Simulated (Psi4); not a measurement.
# ZnH2O (SMILES [OH][ZnH]): CCSD(T)/pcseg-1 (sweep point 6)

Aim: the energy change on altering one bond length of ZnH2O at CCSD(T)/pcseg-1 (sweep point 6), from 2 runs. 

The results are computed with Psi4 1.11.

5 further runs of the same task are left out: 5 that didn't finish.

**1. The system as given**

ZnH2O has 4 atoms, charge 0, and is taken as a singlet. As SMILES, `[OH][ZnH]`. The coordinates come from a PBE0-D4/def2-TZVP relaxation.

Bond lengths: O1–Zn2 1.774 Å, O1–H3 0.958 Å, Zn2–H4 1.514 Å. Angles: O1–Zn2–H4 176.0°, Zn2–O1–H3 117.8°.

**2. A single-point energy at CCSD(T)/pcseg-1 (sweep point 6)**

h2ozn.in

```
memory 1.6 GB

molecule mol {
  O      0.383200    -0.976300     0.546000
  Zn     0.072800     0.593300    -0.221100
  H     -0.305200    -1.640400     0.498600
  H     -0.095300     1.963200    -0.843900
  symmetry c1
}

set basis pcseg-1
set puream true
set scf_type pk
set num_frozen_docc 6

energy("ccsd(t)")
```

Started as:

```sh
$ psi4 h2ozn.in h2ozn.out -n 1
```

h2ozn.out:

```text
[...]
  Running in c1 symmetry.
[...]
  Nuclear repulsion =   94.584574519002743
[...]
  Multiplicity = 1
[...]
  Nalpha       = 20
  Nbeta        = 20
[...]
    Number of basis functions: 55
[...]
   @RHF iter   1: -1852.41755088672494   -3.32089e+00   2.80733e-02 DIIS/ADIIS
[...]
   @RHF iter  12: -1853.57026776590078   -9.77707e-12   6.33396e-09 DIIS
[...]
    Orbital Energies [Eh]
    ---------------------
    Doubly Occupied:
       1A   -353.169825     2A    -44.266990     3A    -38.864571
       4A    -38.864292     5A    -38.859841     6A    -20.482377
       7A     -5.631645     8A     -3.858217     9A     -3.857554
      10A     -3.855173    11A     -1.259429    12A     -0.811524
      13A     -0.809845    14A     -0.809798    15A     -0.808035
      16A     -0.804761    17A     -0.598950    18A     -0.473749
      19A     -0.448976    20A     -0.437491
[...]
  @RHF Final Energy: -1853.57026776590078
   => Energetics <=
    Nuclear Repulsion Energy =             94.5845745190027429
    One-Electron Energy =               -2778.3635990021043654
    Two-Electron Energy =                 830.2087567172006857
    Total Energy =                      -1853.5702677659010078
[...]
 Multipole Moments:
 ------------------------------------------------------------------------------------
     Multipole            Electronic (a.u.)      Nuclear  (a.u.)        Total (a.u.)
 ------------------------------------------------------------------------------------
 L = 1.  Multiply by 2.5417464519 to convert [e a0] to [Debye]
 Dipole X            :         -0.2160999           -0.4117220           -0.6278219
 Dipole Y            :          1.5185289           -1.3983409            0.1201879
 Dipole Z            :         -0.7040255            0.3711492           -0.3328764
 Magnitude           :                                                    0.7207026
[...]
      * MP2 total energy                      = -1854.082657490388328
[...]
      * CCSD total energy                     = -1854.070742211758443
[...]
      * CCSD(T) total energy                  = -1854.089184144442015
[...]
```

Wall time 15 s (1 thread of AMD EPYC 7R43 (Zen 3), shared host); peak memory 0.23 GiB.

**3. The distorted shape at the same level**

h2ozn.dat

```
memory 1600 MB

molecule geom {
  0 1
  O      0.517676    -2.072186     1.044225
  Zn     0.207276    -0.502586     0.277125
  H     -0.170724    -2.736286     0.996825
  H     -0.095300     1.963200    -0.843900
  symmetry c1
}

set {
  basis           pcseg-1
  reference       rhf
  puream          true
  scf_type        pk
  num_frozen_docc 6
}

energy('ccsd(t)')
print_variables()
```

Started as:

```sh
$ psi4 -n 1 h2ozn.dat h2ozn.out
```

h2ozn.out:

```text
[...]
  Running in c1 symmetry.
[...]
  Nuclear repulsion =   89.545598925074046
[...]
  Multiplicity = 1
[...]
  Nalpha       = 20
  Nbeta        = 20
[...]
    Number of basis functions: 55
[...]
   @RHF iter   1: -1851.96080909576108   -3.23044e+00   2.79681e-02 DIIS/ADIIS
[...]
   @RHF iter  13: -1853.46028419060303   -2.95586e-12   4.29699e-09 DIIS
[...]
    Orbital Energies [Eh]
    ---------------------
    Doubly Occupied:
       1A   -353.216994     2A    -44.310497     3A    -38.908792
       4A    -38.908509     5A    -38.904295     6A    -20.514471
       7A     -5.682914     8A     -3.911953     9A     -3.911290
      10A     -3.907064    11A     -1.289490    12A     -0.863534
      13A     -0.863432    14A     -0.863392    15A     -0.861260
      16A     -0.855757    17A     -0.630275    18A     -0.495555
      19A     -0.478897    20A     -0.322941
[...]
  @RHF Final Energy: -1853.46028419060303
   => Energetics <=
    Nuclear Repulsion Energy =             89.5455989250740458
    One-Electron Energy =               -2766.6091403986583828
    Two-Electron Energy =                 823.6032572829815308
    Total Energy =                      -1853.4602841906028061
[...]
 Multipole Moments:
 ------------------------------------------------------------------------------------
     Multipole            Electronic (a.u.)      Nuclear  (a.u.)        Total (a.u.)
 ------------------------------------------------------------------------------------
 L = 1.  Multiply by 2.5417464519 to convert [e a0] to [Debye]
 Dipole X            :          0.0319210           -0.5408205           -0.5088995
 Dipole Y            :         -0.5459551           -0.3462776           -0.8922327
 Dipole Z            :          0.2321477           -0.1071526            0.1249951
 Magnitude           :                                                    1.0347375
[...]
      * MP2 total energy                      = -1853.964537087894769
[...]
      * CCSD total energy                     = -1853.968943461010667
[...]
      * CCSD(T) total energy                  = -1853.990166994584342
[...]
```

It took 15 s on 1 thread of AMD EPYC 7R43 (Zen 3), shared host; peak memory 0.23 GiB.

**4. What came out**

At CCSD(T)/pcseg-1 (sweep point 6), 6 core orbitals frozen:

```
                                                          quantity           value
                                         first shape: total energy  -1854.08918 Eh
                  first shape: HOMO energy (Hartree–Fock orbitals)       -11.90 eV
                  first shape: LUMO energy (Hartree–Fock orbitals)         2.64 eV
                first shape: HOMO–LUMO gap (Hartree–Fock orbitals)        14.55 eV
          first shape: correlation energy (6 core orbitals frozen)      -518.9 mEh
                                       first shape: (T) correction      -18.44 mEh
                                        first shape: T1 diagnostic           0.016
                                     distorted shape: total energy  -1853.99017 Eh
              distorted shape: HOMO energy (Hartree–Fock orbitals)        -8.79 eV
              distorted shape: LUMO energy (Hartree–Fock orbitals)        -0.07 eV
            distorted shape: HOMO–LUMO gap (Hartree–Fock orbitals)         8.72 eV
      distorted shape: correlation energy (6 core orbitals frozen)      -529.9 mEh
                                   distorted shape: (T) correction      -21.22 mEh
                                    distorted shape: T1 diagnostic           0.026
energy change with the Zn2–H4 bond stretched from 1.514 to 2.725 Å        2.694 eV
```

In words: One bond (distorted shape) is far stretched, which a spin-restricted single reference describes badly; perturbation theory on it can break down and give far too much correlation. With the Zn2–H4 bond stretched from 1.514 to 2.725 Å the energy rises by 2.69 eV (260 kJ/mol). The first shape isn't relaxed at this level, so the change isn't measured from a minimum. A restricted reference can't describe the breaking bond well at this length. The triples (first shape) make up 3.6 % of the correlation energy. The T1 diagnostic (distorted shape) of 0.026 is above the customary mark for such species, so a single reference may not serve. The triples (distorted shape) make up 4.0 % of the correlation energy.
